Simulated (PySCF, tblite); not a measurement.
# C5H8BClS: geometry, infrared bands and NMR shifts

What infrared bands and NMR shifts should C5H8BClS (`CSC1=C(CBCl)C1`) show?

Programs: tblite 0.8.0 and PySCF 2.14.0, with density-fitted response routines of our own. Each step states its level of theory. These are calculated values for one molecule in the gas phase, unless marked as measured. Atoms are numbered from 0 throughout.

**1. The starting structure**

16 atoms, charge 0, multiplicity 1; geometry from: force field or distance geometry start.

Bonds of the start (Å): C0–S1 1.80, S1–C2 1.79, C2–C3 1.45, C3–C4 1.48, C4–B5 1.59, B5–Cl6 1.85, C3–C7 1.39, C7–C2 1.39, C0–H8 1.11, C0–H9 1.12, C0–H10 1.10, C4–H11 1.11, C4–H12 1.11, B5–H13 1.18, C7–H14 1.10, C7–H15 1.11.

**2. Optimising the geometry with GFN2-xTB**

The job: settings as JSON, then the geometry in Å.

```
{"job": {"kind": "relax", "xc": "GFN2-xTB", "basis": "xTB"}, "charge": 0, "multiplicity": 1}
C     -2.075600     1.283800     1.138200
S     -1.280800     0.014800     2.141400
C     -0.544300    -0.808700     0.733400
C      0.540600    -0.966900    -0.216000
C      1.896800    -0.604400    -0.693000
B      1.930900     0.939300    -1.080400
Cl     1.751900     2.228400     0.229100
C     -0.616300    -1.741300    -0.299200
H     -2.796100     0.812200     0.435500
H     -2.641000     1.980000     1.808700
H     -1.327100     1.859800     0.568500
H      2.134300    -1.212100    -1.596500
H      2.643400    -0.806900     0.100300
H      2.173000     1.268600    -2.190800
H     -0.501900    -2.787200     0.034200
H     -1.295400    -1.450500    -1.124700
```

Command:

```bash
> OMP_NUM_THREADS=1 python probes_run.py task.json out
```

This one command runs all jobs of the session in turn.

The log of the run:

```text
step      E/eV     max force
  0    -644.47654    6.722
  1    -645.61030    2.067
  2    -645.75747    4.109
  3    -645.93756    0.729
  4    -645.98672    0.605
  5    -646.01928    0.385
  6    -646.03281    0.256
  7    -646.04014    0.178
  8    -646.04529    0.213
  9    -646.04882    0.165
 10    -646.05076    0.101
 11    -646.05239    0.101
 12    -646.05401    0.118
 13    -646.05550    0.104
 14    -646.05662    0.076
 15    -646.05742    0.071
 16    -646.05812    0.074
 17    -646.05887    0.069
 18    -646.05960    0.085
 19    -646.06017    0.066
 20    -646.06056    0.048
 21    -646.06092    0.051
 22    -646.06138    0.066
 23    -646.06197    0.079
 24    -646.06251    0.065
 25    -646.06289    0.052
 26    -646.06319    0.053
 27    -646.06359    0.072
 28    -646.06419    0.085
 29    -646.06488    0.082
 30    -646.06537    0.048
 31    -646.06561    0.034
 32    -646.06573    0.033
 33    -646.06587    0.036
 34    -646.06602    0.037
 35    -646.06620    0.040
 36    -646.06642    0.047
 37    -646.06672    0.055
 38    -646.06711    0.055
 39    -646.06760    0.059
 40    -646.06814    0.055
 41    -646.06869    0.066
 42    -646.06922    0.058
 43    -646.06975    0.061
 44    -646.07031    0.070
 45    -646.07089    0.063
 46    -646.07140    0.054
 47    -646.07183    0.050
 48    -646.07225    0.058
 49    -646.07278    0.071
 50    -646.07349    0.084
 51    -646.07440    0.076
 52    -646.07554    0.087
 53    -646.07717    0.115
 54    -646.07966    0.175
 55    -646.08303    0.217
 56    -646.08657    0.166
 57    -646.08572    0.383
 58    -646.09057    0.142
 59    -646.09265    0.118
 60    -646.09698    0.177
 61    -646.10158    0.292
 62    -646.10721    0.192
 63    -646.11291    0.241
 64    -646.11909    0.200
 65    -646.12466    0.207
 66    -646.13387    0.217
 67    -646.14071    0.147
 68    -646.14397    0.227
 69    -646.14762    0.141
 70    -646.15174    0.116
 71    -646.15733    0.137
 72    -646.15969    0.124
 73    -646.16137    0.106
 74    -646.16285    0.091
 75    -646.16403    0.096
 76    -646.16538    0.104
 77    -646.16690    0.113
 78    -646.16789    0.236
 79    -646.17089    0.122
 80    -646.17393    0.093
 81    -646.17968    0.153
 82    -646.18231    0.200
 83    -646.18749    0.139
 84    -646.19169    0.257
 85    -646.19620    0.211
 86    -646.20011    0.225
 87    -646.20404    0.140
 88    -646.20890    0.158
 89    -646.21358    0.166
 90    -646.22020    0.197
 91    -646.22335    0.196
 92    -646.22555    0.268
 93    -646.22889    0.113
 94    -646.23077    0.098
 95    -646.23393    0.080
 96    -646.23530    0.129
 97    -646.23717    0.121
 98    -646.23921    0.110
 99    -646.24183    0.109
100    -646.24429    0.135
101    -646.24354    0.217
102    -646.24696    0.067
103    -646.24760    0.052
104    -646.24852    0.056
105    -646.24904    0.064
106    -646.24986    0.063
107    -646.25031    0.091
108    -646.25071    0.052
109    -646.25102    0.052
110    -646.25127    0.038
111    -646.25151    0.043
112    -646.25183    0.057
113    -646.25220    0.048
114    -646.25260    0.050
115    -646.25297    0.040
116    -646.25330    0.042
117    -646.25362    0.047
118    -646.25390    0.039
119    -646.25416    0.039
120    -646.25441    0.038
121    -646.25468    0.045
122    -646.25506    0.056
123    -646.25566    0.063
124    -646.25649    0.066
125    -646.25739    0.059
126    -646.25813    0.060
127    -646.25866    0.051
128    -646.25913    0.063
129    -646.25975    0.063
130    -646.26075    0.050
131    -646.26105    0.090
132    -646.26153    0.072
133    -646.26199    0.050
134    -646.26239    0.043
135    -646.26272    0.042
136    -646.26291    0.031
137    -646.26303    0.032
138    -646.26312    0.023
139    -646.26323    0.030
140    -646.26337    0.031
141    -646.26356    0.034
142    -646.26378    0.031
143    -646.26396    0.034
144    -646.26409    0.035
145    -646.26421    0.032
146    -646.26437    0.037
147    -646.26457    0.028
148    -646.26468    0.024
149    -646.26480    0.029
150    -646.26495    0.036
151    -646.26518    0.043
152    -646.26554    0.048
153    -646.26606    0.052
154    -646.26666    0.048
155    -646.26710    0.055
156    -646.26731    0.026
157    -646.26739    0.032
158    -646.26746    0.020
159    -646.26750    0.014
160    -646.26757    0.018
161    -646.26760    0.017
162    -646.26765    0.013
163    -646.26769    0.016
164    -646.26772    0.016
165    -646.26776    0.015
166    -646.26780    0.014
167    -646.26785    0.016
168    -646.26791    0.017
169    -646.26798    0.022
170    -646.26808    0.025
171    -646.26820    0.021
172    -646.26832    0.028
173    -646.26840    0.019
174    -646.26850    0.021
175    -646.26863    0.023
176    -646.26874    0.024
177    -646.26884    0.024
178    -646.26895    0.046
179    -646.26906    0.036
180    -646.26924    0.031
181    -646.26934    0.020
182    -646.26952    0.040
183    -646.26958    0.039
184    -646.26974    0.050
185    -646.26989    0.031
186    -646.26999    0.020
187    -646.27008    0.020
188    -646.27012    0.017
189    -646.27016    0.014
190    -646.27018    0.016
191    -646.27020    0.014
192    -646.27021    0.012
193    -646.27023    0.012
194    -646.27025    0.015
195    -646.27027    0.013
196    -646.27029    0.009
```

The steps of the relaxation: (not every step is listed)

| step | energy from step 0 (eV) | largest force (eV/Å) |
| --- | --- | --- |
| 0 | 0.0000 | 6.7222 |
| 1 | -1.1338 | 2.0674 |
| 2 | -1.2809 | 4.1088 |
| 3 | -1.4610 | 0.7294 |
| 4 | -1.5102 | 0.6048 |
| 5 | -1.5427 | 0.3846 |
| 6 | -1.5563 | 0.2558 |
| 7 | -1.5636 | 0.1778 |
| 8 | -1.5688 | 0.2127 |
| 26 | -1.5866 | 0.0535 |
| 44 | -1.5938 | 0.0701 |
| 62 | -1.6307 | 0.1919 |
| 80 | -1.6974 | 0.0927 |
| 98 | -1.7627 | 0.1101 |
| 116 | -1.7768 | 0.0419 |
| 134 | -1.7858 | 0.0434 |
| 152 | -1.7890 | 0.0484 |
| 170 | -1.7915 | 0.0245 |
| 188 | -1.7936 | 0.0168 |
| 191 | -1.7937 | 0.0144 |
| 192 | -1.7937 | 0.0117 |
| 193 | -1.7937 | 0.0122 |
| 194 | -1.7937 | 0.0151 |
| 195 | -1.7937 | 0.0132 |
| 196 | -1.7938 | 0.0091 |

Close pairs (by a distance rule), those that changed most:

| bond | before (Å) | after (Å) | change (Å) |
| --- | --- | --- | --- |
| B5–Cl6 | 1.846 | 1.686 | -0.160 |
| C2–C3 | 1.450 | 1.305 | -0.146 |
| C3–C7 | 1.395 | 1.508 | +0.113 |
| C2–C7 | 1.393 | 1.503 | +0.109 |
| S1–C2 | 1.790 | 1.716 | -0.074 |
| C0–H9 | 1.120 | 1.085 | -0.034 |
| C0–H8 | 1.111 | 1.086 | -0.026 |
| C7–H15 | 1.108 | 1.086 | -0.021 |

The next job starts from the end point, and lists it.

**3. Harmonic vibrations with GFN2-xTB**

The job: settings as JSON, then the geometry in Å.

```
{"job": {"kind": "ir", "xc": "GFN2-xTB", "basis": "xTB"}, "charge": 0, "multiplicity": 1}
C     -2.627244     0.699078     1.749558
S     -0.841776     0.689281     2.111338
C     -0.282452    -0.026940     0.655976
C      0.665515    -0.457643    -0.130120
C      2.078278    -0.646330    -0.488432
B      2.634631     0.327189    -1.615365
Cl     1.683648     1.572918    -2.236951
C     -0.742811    -0.633391    -0.639559
H     -2.946108    -0.307536     1.497220
H     -3.129206     1.039277     2.649678
H     -2.825708     1.381340     0.928260
H      2.228561    -1.682801    -0.813639
H      2.689984    -0.527368     0.413017
H      3.726272     0.191147    -2.026470
H     -1.194953    -1.622353    -0.640829
H     -1.124228     0.013077    -1.425093
```

The log of the run:

```text
mode    cm-1     km/mol
  1      21.5      0.38
  2      33.2      4.00
  3      68.1      0.02
  4      78.3      0.31
  5     103.2      0.39
  6     134.3      3.86
  7     219.5      0.53
  8     227.8      0.46
  9     302.3      0.61
 10     372.5      1.91
 11     493.6      3.72
 12     552.9      0.71
 13     594.0      0.25
 14     688.4      1.40
 15     721.9      7.45
 16     781.0     32.68
 17     806.6     68.75
 18     910.2     13.29
 19     942.2      0.88
 20     955.6      9.48
 21     973.9      0.34
 22    1035.1     10.15
 23    1043.3     11.58
 24    1084.4    241.82
 25    1094.3     16.14
 26    1147.7     55.46
 27    1205.2      0.56
 28    1240.9     47.58
 29    1315.1      1.40
 30    1419.3     19.80
 31    1443.8      6.57
 32    1448.1      5.67
 33    1490.2      5.59
 34    1917.4      6.33
 35    2597.2    115.42
 36    2912.0     18.78
 37    2937.8     16.86
 38    2967.2     71.42
 39    2995.2     50.32
 40    3033.6      4.81
 41    3041.2      6.78
 42    3060.2      5.16
```

The strongest bands and the atoms that carry them (share of the mass-weighted mode):

| cm⁻¹ | km/mol | atoms |
| --- | --- | --- |
| 781 | 32.7 | B5 31 %, C4 20 %, H13 11 % |
| 807 | 68.8 | B5 25 %, C4 22 %, H13 17 %, H12 12 % |
| 1084 | 241.8 | H13 50 %, B5 39 % |
| 1148 | 55.5 | C2 36 %, C3 23 %, H12 15 % |
| 1241 | 47.6 | C4 34 %, H11 33 %, H12 23 % |
| 2597 | 115.4 | H13 92 % |
| 2967 | 71.4 | H14 67 %, H15 24 % |
| 2995 | 50.3 | H15 69 %, H14 26 % |

**4. Shielding tensors: PBE0/pcSseg-1**

The job, as its differences from that of step 3:

```diff
@@ -1,2 +1,2 @@
-{"job": {"kind": "ir", "xc": "GFN2-xTB", "basis": "xTB"}, "charge": 0, "multiplicity": 1}
+{"job": {"kind": "nmr", "xc": "PBE0", "basis": "pcSseg-1"}, "charge": 0, "multiplicity": 1}
 C     -2.627244     0.699078     1.749558
```

Level: GIAO PBE0/pcSseg-1 NMR shielding, non-relativistic, gas phase.

The log of the run:

```text
coarse grid: 14728 points
cycle   1  E = -1077.8247905265  dE =  1.131e+00  |g| = 3.506e-01  |ddm| = 3.800e+00
cycle   2  E = -1077.8242747992  dE =  5.157e-04  |g| = 3.666e-01  |ddm| = 8.731e-01
cycle   3  E = -1077.8575494424  dE = -3.327e-02  |g| = 8.529e-02  |ddm| = 5.337e-01
cycle   4  E = -1077.8591004170  dE = -1.551e-03  |g| = 4.180e-02  |ddm| = 1.376e-01
cycle   5  E = -1077.8594938292  dE = -3.934e-04  |g| = 1.175e-02  |ddm| = 4.930e-02
cycle   6  E = -1077.8595275658  dE = -3.374e-05  |g| = 2.776e-03  |ddm| = 2.037e-02
cycle   7  E = -1077.8595292522  dE = -1.686e-06  |g| = 7.163e-04  |ddm| = 3.324e-03
final grid: 133720 points
cycle   8  E = -1077.9072000767  dE = -3.533e-05  |g| = 9.117e-03  |ddm| = 5.217e-02
cycle   9  E = -1077.9071871394  dE =  1.294e-05  |g| = 1.135e-02  |ddm| = 2.172e-02
cycle  10  E = -1077.9072198782  dE = -3.274e-05  |g| = 1.578e-03  |ddm| = 1.332e-02
cycle  11  E = -1077.9072204348  dE = -5.566e-07  |g| = 5.148e-04  |ddm| = 2.009e-03
cycle  12  E = -1077.9072204961  dE = -6.126e-08  |g| = 1.038e-04  |ddm| = 6.806e-04
cycle  13  E = -1077.9072204985  dE = -2.462e-09  |g| = 3.116e-05  |ddm| = 1.396e-04
cycle  14  E = -1077.9072204988  dE = -2.183e-10  |g| = 8.308e-06  |ddm| = 4.981e-05
converged SCF energy = -1077.9072204988

GIAO shielding tensors (ppm)
atom      isotropic    diamagn.    paramagn.     s11        s22        s33       span
  0 C      165.393     250.810     -85.417    145.145    164.103    186.932     41.788
  1 S      537.162    1057.060    -519.897    440.389    477.739    693.358    252.969
  2 C       67.496     266.331    -198.835    -66.175    127.194    141.469    207.644
  3 C       74.816     262.179    -187.363    -58.111    118.994    163.564    221.676
  4 C      154.063     251.859     -97.796    136.520    150.979    174.691     38.171
  5 B       27.046     188.253    -161.206    -33.408      6.424    108.122    141.530
  6 Cl     627.912    1148.889    -520.977    294.201    515.887   1073.647    779.446
  7 C      172.053     249.917     -77.865    134.479    149.001    232.678     98.199
  8 H       28.998      30.204      -1.207     24.092     27.464     35.437     11.345
  9 H       29.774      28.126       1.648     24.872     26.690     37.759     12.886
 10 H       28.920      30.439      -1.520     23.710     27.343     35.705     11.995
 11 H       28.779      28.972      -0.192     24.119     27.578     34.642     10.523
 12 H       28.798      29.403      -0.606     23.512     28.648     34.232     10.719
 13 H       24.645      26.502      -1.856     23.940     24.213     25.783      1.843
 14 H       30.493      32.619      -2.126     25.660     26.790     39.030     13.370
 15 H       30.268      33.016      -2.747     25.095     28.140     37.571     12.476
```

Run time: 78 s. Hardware: 1 thread of Arm Neoverse N1, shared host; peak memory 0.84 GiB.

The references, computed at this level on geometries of the same kind, shield at (ppm): ¹H TMS 31.72, ¹³C TMS 186.9, ¹¹B BF3·OEt2 100.1, ³³S CS2 504, ³⁵Cl HCl 950. Their shielding less the atom's gives the shift. The references are single molecules in the gas phase. Atoms listed in one row are averaged.

| atoms | environment | σ (ppm) | δ (ppm) | δ scaled to CDCl3 |
| --- | --- | --- | --- | --- |
| C2 | fully substituted alkene carbon | 67.5 | 119.4 | 110.2 |
| C3 | fully substituted alkene carbon | 74.8 | 112.1 | 107.5 |
| C4 | allylic sp3 CH2 bonded to B | 154.1 | 32.9 | 30.2 |
| C0 | methyl carbon bonded to S | 165.4 | 21.5 | 14.7 |
| C7 | three-membered-ring carbon | 172.1 | 14.9 | 12.6 |
| H13 | hydrogen on a boron bonded to C, Cl | 24.65 | 7.07 | – |
| H11, H12 | hydrogen on an allylic sp3 CH2 bonded to B | 28.79 | 2.93 | 2.87 |
| H8, H9, H10 | hydrogen on a methyl carbon bonded to S | 29.23 | 2.49 | 2.45 |
| H14, H15 | hydrogen on a three-membered-ring carbon | 30.38 | 1.34 | 1.36 |
| S1 | sulfide sulfur | 537 | -33 | – |
| B5 | boron bonded to C, Cl, H | 27.0 | 73.0 | – |
| Cl6 | chlorine bonded to B | 628 | 322 | – |

The scaled column applies a straight-line fit of computed shieldings to shifts measured in CDCl3, with any fitted terms for Cl, Br or S neighbours (root-mean-square error 0.16 ppm for H, 1.9 ppm for C).

The run also stored atomic charges by several schemes (e):

| atoms | Mulliken | IAO | Hirshfeld | ESP fit |
| --- | --- | --- | --- | --- |
| C0 | -0.37 | -0.50 | -0.11 | -0.41 |
| S1 | 0.06 | 0.20 | 0.03 | -0.11 |
| C2 | -0.22 | -0.17 | -0.05 | 0.00 |
| C3 | -0.15 | -0.01 | -0.02 | -0.03 |
| C4 | -0.37 | -0.43 | -0.14 | -0.23 |
| B5 | 0.32 | 0.11 | 0.17 | 0.35 |
| Cl6 | -0.16 | -0.01 | -0.02 | -0.14 |
| C7 | -0.14 | -0.28 | -0.11 | -0.14 |

Mayer bond orders: C0–S1 0.98, S1–C2 1.00, C2–C3 1.67, C3–C4 1.10, C4–B5 0.97, B5–Cl6 1.23, C3–C7 0.91, C7–C2 0.91.

Ring of atoms C2, C3, C7: NICS(0) -31.9, NICS(1) -7.1, NICS(1)zz -14.9 ppm (means of both faces).

In rings of three or four atoms NICS is ruled by the nearby σ bonds, so it says little on aromaticity.

The fields below are evaluated on a grid from the run's orbitals.

Frontier orbitals at PBE0/pcSseg-1, with the share of their density that lies nearest to each atom:

| orbital | energy (eV) | lies on |
| --- | --- | --- |
| HOMO | -5.82 | S1 37 %; C3 26 %; C2 14 % |
| LUMO | -1.28 | B5 56 %; Cl6 16 %; H13 15 % |

ELF in a plane through or near 6 of the atoms.

Ten even steps from '0' (0.00) to '9' (1.00):
```
0000000000000000000000000000
0000000000000000000000000000
0000000000000000122000000000
0000000001000001566400000000
0000000068610002798610000000
0000000199920003768700000000
0000000069810013251613880000
0000662146412446361749994000
0006998477325767738869996000
0019999348326876646528993000
0019999345115655204866540000
0007999125101112006997100000
0002653487410000007998100000
0000001477740032003996000000
0000001478740065000331000000
0000001456520032000000000000
0000000133200000000000000000
0000000000000000000000000000
0000000000000000000000000000
0000000000000000000000000000
```
The map spans 13.6 Å across and 8.7 Å up, centred on the molecule. Atoms in the plane (x, y in Å): C0 (3.2, 0.2), S1 (1.8, 1.3), B5 (-3.0, -0.2), H9 (4.1, 0.7), H10 (3.1, -0.8), H13 (-4.2, -0.1).

On the surface of density 0.002 e/bohr³ the electrostatic potential runs from -0.86 V near S1 to 1.27 V near B5.

**5. What came out**

```
                                                              quantity                               value
                             strongest single infrared mode (GFN2-xTB)               1084 cm⁻¹, 242 km/mol
                                          zero-point energy (GFN2-xTB)                       72.1 kcal/mol
                                ¹³C shifts against TMS (PBE0/pcSseg-1)  119.4, 112.1, 32.9, 21.5, 14.9 ppm
¹H shifts against TMS (PBE0/pcSseg-1, means over atoms taken as alike)          7.07, 2.93, 2.49, 1.34 ppm
                                ³³S shifts against CS2 (PBE0/pcSseg-1)                             -33 ppm
                           ¹¹B shifts against BF3·OEt2 (PBE0/pcSseg-1)                            73.0 ppm
                               ³⁵Cl shifts against HCl (PBE0/pcSseg-1)                             322 ppm
                                 surface potential, least and greatest                  -0.86 V and 1.27 V
```

What this shows: The optimisation took 196 steps and gained 1.794 eV; among the close pairs (by a distance rule), B5–Cl6 changed most, from 1.846 to 1.686 Å. No mode is imaginary among the 42: a minimum at this level. The strongest single mode, at 1084 cm⁻¹, moves mainly H13 and B5. Unscaled tight-binding wavenumbers are off by several per cent, some by more. Its intensities can rank the bands wrongly. At PBE0/pcSseg-1: Shielding is most anisotropic at Cl6 (span 779 ppm, paramagnetic term -521 ppm). By nearest atom (PBE0/pcSseg-1), the HOMO sits on S1 37 %; C3 26 % and the LUMO on B5 56 %; Cl6 16 %.
